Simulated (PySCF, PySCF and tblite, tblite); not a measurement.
# C9H12O2: conformers and averaged spectra

Aim: find the conformers of C9H12O2 (`C=C[C@@H]1CCC(OC)=CC1=O`), weigh them, and average their properties.

Programs: PySCF 2.14.0 with density-fitted response routines of our own, and tblite 0.8.0. All values are computed, except where a source is named. Atoms count from 0 throughout.

## 1. The molecule as given

23 atoms, charge 0, multiplicity 1; geometry from: MMFF94s geometry.

Bonds of the start (Å): C0–C1 1.33, C0–H11 1.09, C0–H12 1.09, C1–C2 1.50, C1–H13 1.10, C2–C3 1.53, C2–C9 1.52, C2–H14 1.11, C3–C4 1.54, C3–H15 1.08, C3–H16 1.09, C4–C5 1.50, C4–H17 1.09, C4–H18 1.10, C5–C8 1.34, C5–O6 1.38, C7–H19 1.09, C7–H20 1.10, C7–H21 1.09, C8–C9 1.50, C8–H22 1.09, C9–O10 1.23, O6–C7 1.43.

## 2. GFN2-xTB relaxation, conformer 1

What the job is given:

```
{"job": {"xc": "GFN2-xTB", "basis": "xTB", "kind": "relax"}, "charge": 0, "multiplicity": 1}
C     -3.519200     0.044600     1.113900
C     -2.219800    -0.104800     0.888700
C     -1.448600     0.564000    -0.216100
C     -0.859400    -0.415800    -1.226900
C      0.320200    -1.203500    -0.635000
C      1.322700    -0.314300     0.042800
O      2.569600    -0.905500     0.133700
C      3.626700    -0.176300     0.767600
C      1.019600     0.912700     0.490000
C     -0.370800     1.451700     0.380600
O     -0.597700     2.578300     0.813500
H     -4.022800    -0.458600     1.944300
H     -4.145600     0.686700     0.494600
H     -1.648300    -0.751200     1.572500
H     -2.132700     1.239200    -0.779200
H     -0.513300     0.134500    -2.087300
H     -1.622300    -1.120200    -1.573100
H     -0.030400    -1.964000     0.069500
H      0.808200    -1.739300    -1.457300
H      3.846500     0.740300     0.218300
H      3.374200     0.042700     1.812800
H      4.516700    -0.804300     0.749900
H      1.721700     1.589900     0.986700
```

Run with:

```
OMP_NUM_THREADS=1 python ens_run.py task.json out
```

One launch serves the whole session.

What it wrote:

```text
step      E/eV     max force
  0    -910.88012    1.650
  1    -910.95192    1.180
  2    -910.97303    0.566
  3    -910.98671    0.300
  4    -911.00030    0.267
  5    -911.00755    0.224
  6    -911.01387    0.162
  7    -911.01687    0.116
  8    -911.01916    0.110
  9    -911.02100    0.126
 10    -911.02261    0.107
 11    -911.02439    0.100
 12    -911.02641    0.110
 13    -911.02809    0.078
 14    -911.02916    0.079
 15    -911.02980    0.078
 16    -911.03040    0.069
 17    -911.03103    0.057
 18    -911.03156    0.047
 19    -911.03193    0.048
 20    -911.03227    0.053
 21    -911.03269    0.054
 22    -911.03319    0.054
 23    -911.03366    0.056
 24    -911.03406    0.056
 25    -911.03445    0.052
 26    -911.03488    0.046
 27    -911.03534    0.039
 28    -911.03534    0.039
 29    -911.03555    0.034
 30    -911.03583    0.057
 31    -911.03591    0.048
 32    -911.03605    0.048
 33    -911.03630    0.025
 34    -911.03639    0.025
 35    -911.03657    0.033
 36    -911.03667    0.030
 37    -911.03679    0.026
 38    -911.03691    0.025
 39    -911.03704    0.026
 40    -911.03714    0.030
 41    -911.03722    0.023
 42    -911.03733    0.024
 43    -911.03744    0.021
 44    -911.03756    0.023
 45    -911.03765    0.024
 46    -911.03773    0.022
 47    -911.03783    0.030
 48    -911.03794    0.031
 49    -911.03807    0.032
 50    -911.03821    0.040
 51    -911.03836    0.036
 52    -911.03849    0.025
 53    -911.03859    0.022
 54    -911.03867    0.019
 55    -911.03875    0.024
 56    -911.03881    0.024
 57    -911.03886    0.017
 58    -911.03890    0.012
 59    -911.03894    0.017
 60    -911.03898    0.018
 61    -911.03903    0.015
 62    -911.03909    0.016
 63    -911.03915    0.017
 64    -911.03922    0.017
 65    -911.03928    0.016
 66    -911.03933    0.014
 67    -911.03938    0.014
 68    -911.03944    0.017
 69    -911.03950    0.020
 70    -911.03959    0.020
 71    -911.03971    0.022
 72    -911.03985    0.025
 73    -911.04002    0.029
 74    -911.04018    0.025
 75    -911.04032    0.023
 76    -911.04044    0.021
 77    -911.04054    0.023
 78    -911.04064    0.020
 79    -911.04073    0.021
 80    -911.04082    0.020
 81    -911.04092    0.027
 82    -911.04103    0.026
 83    -911.04112    0.025
 84    -911.04120    0.024
 85    -911.04129    0.024
 86    -911.04141    0.033
 87    -911.04156    0.035
 88    -911.04171    0.023
 89    -911.04181    0.023
 90    -911.04188    0.021
 91    -911.04193    0.018
 92    -911.04198    0.014
 93    -911.04202    0.012
 94    -911.04205    0.016
 95    -911.04208    0.015
 96    -911.04211    0.026
 97    -911.04214    0.010
 98    -911.04216    0.014
 99    -911.04218    0.012
100    -911.04219    0.009
101    -911.04221    0.009
102    -911.04222    0.015
103    -911.04225    0.017
104    -911.04227    0.017
105    -911.04230    0.011
106    -911.04232    0.010
107    -911.04233    0.011
108    -911.04235    0.011
109    -911.04237    0.009
110    -911.04238    0.006
111    -911.04239    0.005
112    -911.04239    0.004
113    -911.04240    0.003
```

Wall time 0.96 s (1 thread of Intel Xeon Platinum 8488C, shared host).

The energy fell by 0.162 eV, and the atoms moved 0.16 Å (root mean square).

GFN2-xTB relaxation, conformer 2:

What the job is given:

```
{"job": {"xc": "GFN2-xTB", "basis": "xTB", "kind": "relax"}, "charge": 0, "multiplicity": 1}
C     -3.837400     0.563000    -0.552700
C     -2.800200     0.004000     0.046900
C     -1.347500     0.247300    -0.321000
C     -0.732700    -1.014900    -0.902500
C      0.731400    -0.794200    -1.250700
C      1.516200    -0.152800    -0.145500
O      2.878100    -0.362800    -0.279300
C      3.751100     0.177900     0.720600
C      0.934400     0.519800     0.858600
C     -0.548000     0.723800     0.889700
O     -1.030900     1.314200     1.847900
H     -4.861600     0.353400    -0.215500
H     -3.732000     1.255200    -1.372800
H     -2.971100    -0.670600     0.894400
H     -1.305200     1.062500    -1.069700
H     -1.281400    -1.353900    -1.772800
H     -0.793700    -1.835000    -0.157000
H      1.178500    -1.764800    -1.519800
H      0.801200    -0.152100    -2.142400
H      3.538000    -0.259400     1.704800
H      4.768000    -0.084500     0.449200
H      3.672700     1.267900     0.747500
H      1.467500     0.983000     1.696500
```

What it wrote:

```text
step      E/eV     max force
  0    -910.86869    1.380
  1    -910.94419    0.964
  2    -910.96430    0.633
  3    -910.97880    0.305
  4    -910.99240    0.250
  5    -910.99880    0.250
  6    -911.00449    0.152
  7    -911.00764    0.135
  8    -911.01031    0.141
  9    -911.01236    0.107
 10    -911.01402    0.080
 11    -911.01548    0.093
 12    -911.01671    0.080
 13    -911.01768    0.063
 14    -911.01829    0.044
 15    -911.01876    0.051
 16    -911.01922    0.054
 17    -911.01963    0.043
 18    -911.01993    0.036
 19    -911.01993    0.036
 20    -911.02005    0.033
 21    -911.02032    0.033
 22    -911.02042    0.039
 23    -911.02064    0.039
 24    -911.02095    0.043
 25    -911.02120    0.047
 26    -911.02150    0.053
 27    -911.02183    0.051
 28    -911.02217    0.044
 29    -911.02246    0.039
 30    -911.02273    0.041
 31    -911.02299    0.036
 32    -911.02323    0.044
 33    -911.02344    0.034
 34    -911.02361    0.034
 35    -911.02375    0.026
 36    -911.02387    0.034
 37    -911.02401    0.034
 38    -911.02416    0.025
 39    -911.02426    0.019
 40    -911.02432    0.014
 41    -911.02435    0.015
 42    -911.02438    0.015
 43    -911.02442    0.016
 44    -911.02446    0.015
 45    -911.02448    0.011
 46    -911.02451    0.012
 47    -911.02454    0.013
 48    -911.02457    0.014
 49    -911.02459    0.013
 50    -911.02462    0.015
 51    -911.02466    0.016
 52    -911.02470    0.015
 53    -911.02473    0.014
 54    -911.02477    0.013
 55    -911.02481    0.017
 56    -911.02485    0.020
 57    -911.02489    0.016
 58    -911.02494    0.012
 59    -911.02497    0.013
 60    -911.02500    0.012
 61    -911.02502    0.011
 62    -911.02504    0.009
 63    -911.02506    0.013
 64    -911.02508    0.015
 65    -911.02511    0.014
 66    -911.02515    0.016
 67    -911.02519    0.015
 68    -911.02523    0.017
 69    -911.02528    0.017
 70    -911.02532    0.014
 71    -911.02536    0.012
 72    -911.02538    0.009
 73    -911.02540    0.011
 74    -911.02543    0.012
 75    -911.02545    0.012
 76    -911.02548    0.011
 77    -911.02550    0.014
 78    -911.02553    0.013
 79    -911.02555    0.011
 80    -911.02557    0.010
 81    -911.02560    0.014
 82    -911.02563    0.017
 83    -911.02566    0.013
 84    -911.02570    0.013
 85    -911.02574    0.014
 86    -911.02579    0.018
 87    -911.02584    0.020
 88    -911.02589    0.018
 89    -911.02596    0.021
 90    -911.02603    0.020
 91    -911.02609    0.018
 92    -911.02613    0.015
 93    -911.02616    0.019
 94    -911.02618    0.015
 95    -911.02621    0.027
 96    -911.02623    0.010
 97    -911.02624    0.006
 98    -911.02625    0.008
 99    -911.02626    0.008
100    -911.02627    0.008
101    -911.02628    0.006
102    -911.02629    0.006
103    -911.02629    0.006
104    -911.02630    0.006
105    -911.02631    0.005
106    -911.02631    0.005
107    -911.02632    0.006
108    -911.02632    0.004
109    -911.02633    0.004
110    -911.02633    0.004
```

It took 0.85 s on 1 thread of Intel Xeon Platinum 8488C, shared host.

Relaxing gained 0.158 eV and moved the atoms by 0.11 Å on average (rms).

## 3. GFN2-xTB relaxation, conformer 3

What the job is given:

```
{"job": {"xc": "GFN2-xTB", "basis": "xTB", "kind": "relax"}, "charge": 0, "multiplicity": 1}
C     -1.931800    -1.139700     1.773600
C     -2.342600    -0.480300     0.663400
C     -1.659800     0.693200     0.007500
C     -1.289100     0.396700    -1.455600
C     -0.075500    -0.533600    -1.532400
C      1.074500    -0.053900    -0.697200
O      2.288800    -0.554500    -1.131700
C      3.471200    -0.185100    -0.412300
C      0.911800     0.782100     0.342600
C     -0.452400     1.239000     0.754800
O     -0.548700     1.999500     1.711500
H     -2.525200    -1.972500     2.163300
H     -1.055100    -0.862000     2.342000
H     -3.254300    -0.823000     0.194600
H     -2.405200     1.523300    -0.018100
H     -1.056600     1.333300    -1.948100
H     -2.131200    -0.052600    -1.985000
H     -0.341500    -1.556700    -1.235400
H      0.236200    -0.581600    -2.584600
H      3.420600    -0.526900     0.629500
H      4.311900    -0.680200    -0.889000
H      3.631200     0.893400    -0.468600
H      1.718000     1.169000     0.971200
```

What it wrote:

```text
step      E/eV     max force
  0    -910.81333    2.180
  1    -910.89198    1.654
  2    -910.93189    0.419
  3    -910.94706    0.379
  4    -910.96585    0.392
  5    -910.97362    0.312
  6    -910.98112    0.181
  7    -910.98556    0.136
  8    -910.98825    0.143
  9    -910.99055    0.113
 10    -910.99248    0.108
 11    -910.99462    0.110
 12    -910.99703    0.101
 13    -910.99923    0.090
 14    -911.00077    0.097
 15    -911.00200    0.103
 16    -911.00346    0.102
 17    -911.00529    0.099
 18    -911.00709    0.099
 19    -911.00854    0.090
 20    -911.00980    0.087
 21    -911.01117    0.095
 22    -911.01265    0.101
 23    -911.01396    0.088
 24    -911.01500    0.093
 25    -911.01589    0.076
 26    -911.01668    0.062
 27    -911.01731    0.056
 28    -911.01778    0.049
 29    -911.01818    0.041
 30    -911.01852    0.038
 31    -911.01852    0.038
 32    -911.01866    0.033
 33    -911.01891    0.038
 34    -911.01905    0.037
 35    -911.01941    0.084
 36    -911.01979    0.090
 37    -911.02002    0.048
 38    -911.02029    0.049
 39    -911.02063    0.084
 40    -911.02101    0.077
 41    -911.02129    0.064
 42    -911.02150    0.041
 43    -911.02172    0.061
 44    -911.02192    0.051
 45    -911.02205    0.024
 46    -911.02215    0.022
 47    -911.02226    0.042
 48    -911.02239    0.051
 49    -911.02251    0.034
 50    -911.02262    0.023
 51    -911.02273    0.030
 52    -911.02284    0.047
 53    -911.02294    0.040
 54    -911.02303    0.024
 55    -911.02312    0.036
 56    -911.02324    0.044
 57    -911.02337    0.050
 58    -911.02350    0.034
 59    -911.02363    0.030
 60    -911.02377    0.052
 61    -911.02392    0.052
 62    -911.02407    0.040
 63    -911.02417    0.021
 64    -911.02424    0.029
 65    -911.02430    0.031
 66    -911.02434    0.021
 67    -911.02437    0.011
 68    -911.02439    0.017
 69    -911.02443    0.028
 70    -911.02448    0.031
 71    -911.02454    0.026
 72    -911.02462    0.016
 73    -911.02468    0.020
 74    -911.02476    0.031
 75    -911.02486    0.031
 76    -911.02498    0.029
 77    -911.02513    0.028
 78    -911.02527    0.039
 79    -911.02540    0.039
 80    -911.02552    0.025
 81    -911.02564    0.021
 82    -911.02575    0.036
 83    -911.02587    0.041
 84    -911.02596    0.029
 85    -911.02604    0.018
 86    -911.02612    0.031
 87    -911.02621    0.036
 88    -911.02630    0.031
 89    -911.02639    0.020
 90    -911.02647    0.022
 91    -911.02657    0.035
 92    -911.02668    0.036
 93    -911.02681    0.028
 94    -911.02694    0.024
 95    -911.02708    0.037
 96    -911.02718    0.037
 97    -911.02725    0.022
 98    -911.02729    0.012
 99    -911.02733    0.018
100    -911.02735    0.022
101    -911.02737    0.016
102    -911.02739    0.009
103    -911.02740    0.014
104    -911.02741    0.012
105    -911.02741    0.013
106    -911.02742    0.005
107    -911.02742    0.007
108    -911.02743    0.009
109    -911.02744    0.009
110    -911.02744    0.004
111    -911.02744    0.005
112    -911.02745    0.007
113    -911.02745    0.004
114    -911.02745    0.003
```

Run time: 0.95 s. Hardware: 1 thread of Intel Xeon Platinum 8488C, shared host.

Gain 0.214 eV; displacement 0.18 Å root mean square.

**GFN2-xTB relaxation, conformer 4**

What the job is given:

```
{"job": {"xc": "GFN2-xTB", "basis": "xTB", "kind": "relax"}, "charge": 0, "multiplicity": 1}
C     -3.647600    -0.497200     0.470800
C     -2.833100     0.464200     0.013600
C     -1.369300     0.313300    -0.391000
C     -0.818900    -1.097900    -0.310800
C      0.643400    -1.150700    -0.728300
C      1.484800    -0.121200    -0.032000
O      2.826900    -0.457900    -0.022200
C      3.746000     0.422200     0.634400
C      0.961400     0.975600     0.530500
C     -0.501800     1.271100     0.428700
O     -0.914000     2.311300     0.934100
H     -4.682600    -0.249400     0.745000
H     -3.362300    -1.528700     0.597700
H     -3.222400     1.472500    -0.055000
H     -1.313300     0.664400    -1.435200
H     -1.399300    -1.788500    -0.922700
H     -0.890800    -1.474300     0.732200
H      1.034200    -2.158800    -0.531400
H      0.721800    -0.984900    -1.811900
H      4.747400    -0.008600     0.541900
H      3.742100     1.407200     0.152900
H      3.507500     0.506600     1.698100
H      1.535000     1.736800     1.071200
```

What it wrote:

```text
step      E/eV     max force
  0    -910.82983    1.527
  1    -910.90479    1.164
  2    -910.93352    0.443
  3    -910.94721    0.314
  4    -910.96293    0.303
  5    -910.97125    0.232
  6    -910.97835    0.155
  7    -910.98239    0.166
  8    -910.98568    0.170
  9    -910.98849    0.117
 10    -910.99080    0.096
 11    -910.99261    0.105
 12    -910.99431    0.106
 13    -910.99561    0.076
 14    -910.99646    0.049
 15    -910.99707    0.058
 16    -910.99769    0.060
 17    -910.99831    0.052
 18    -910.99883    0.052
 19    -910.99922    0.047
 20    -910.99952    0.038
 21    -910.99952    0.038
 22    -910.99967    0.036
 23    -910.99995    0.042
 24    -911.00007    0.043
 25    -911.00027    0.049
 26    -911.00050    0.031
 27    -911.00061    0.030
 28    -911.00081    0.035
 29    -911.00098    0.042
 30    -911.00113    0.028
 31    -911.00127    0.029
 32    -911.00141    0.032
 33    -911.00154    0.034
 34    -911.00165    0.026
 35    -911.00175    0.022
 36    -911.00186    0.028
 37    -911.00195    0.026
 38    -911.00204    0.025
 39    -911.00211    0.020
 40    -911.00220    0.022
 41    -911.00229    0.025
 42    -911.00237    0.026
 43    -911.00242    0.017
 44    -911.00245    0.013
 45    -911.00248    0.012
 46    -911.00250    0.018
 47    -911.00253    0.020
 48    -911.00256    0.017
 49    -911.00259    0.015
 50    -911.00263    0.013
 51    -911.00266    0.015
 52    -911.00271    0.017
 53    -911.00276    0.019
 54    -911.00281    0.017
 55    -911.00285    0.013
 56    -911.00288    0.015
 57    -911.00292    0.016
 58    -911.00296    0.017
 59    -911.00300    0.012
 60    -911.00302    0.012
 61    -911.00304    0.010
 62    -911.00308    0.016
 63    -911.00312    0.017
 64    -911.00316    0.015
 65    -911.00320    0.014
 66    -911.00324    0.016
 67    -911.00329    0.022
 68    -911.00335    0.021
 69    -911.00340    0.014
 70    -911.00344    0.015
 71    -911.00347    0.015
 72    -911.00352    0.019
 73    -911.00357    0.018
 74    -911.00362    0.018
 75    -911.00367    0.017
 76    -911.00372    0.020
 77    -911.00377    0.024
 78    -911.00382    0.019
 79    -911.00385    0.015
 80    -911.00388    0.014
 81    -911.00391    0.014
 82    -911.00394    0.015
 83    -911.00396    0.010
 84    -911.00398    0.008
 85    -911.00399    0.009
 86    -911.00400    0.007
 87    -911.00401    0.008
 88    -911.00402    0.009
 89    -911.00403    0.006
 90    -911.00403    0.010
 91    -911.00404    0.006
 92    -911.00405    0.008
 93    -911.00406    0.010
 94    -911.00408    0.011
 95    -911.00409    0.008
 96    -911.00411    0.008
 97    -911.00412    0.009
 98    -911.00413    0.008
 99    -911.00413    0.006
100    -911.00414    0.005
101    -911.00415    0.006
102    -911.00415    0.007
103    -911.00416    0.006
104    -911.00416    0.006
105    -911.00417    0.007
106    -911.00417    0.007
107    -911.00418    0.005
108    -911.00419    0.005
109    -911.00419    0.006
110    -911.00420    0.005
111    -911.00420    0.004
```

Wall time 0.89 s (1 thread of Intel Xeon Platinum 8488C, shared host).

Relaxing gained 0.174 eV and moved the atoms by 0.10 Å on average (rms).

(Part 1 of 3 ends here.)
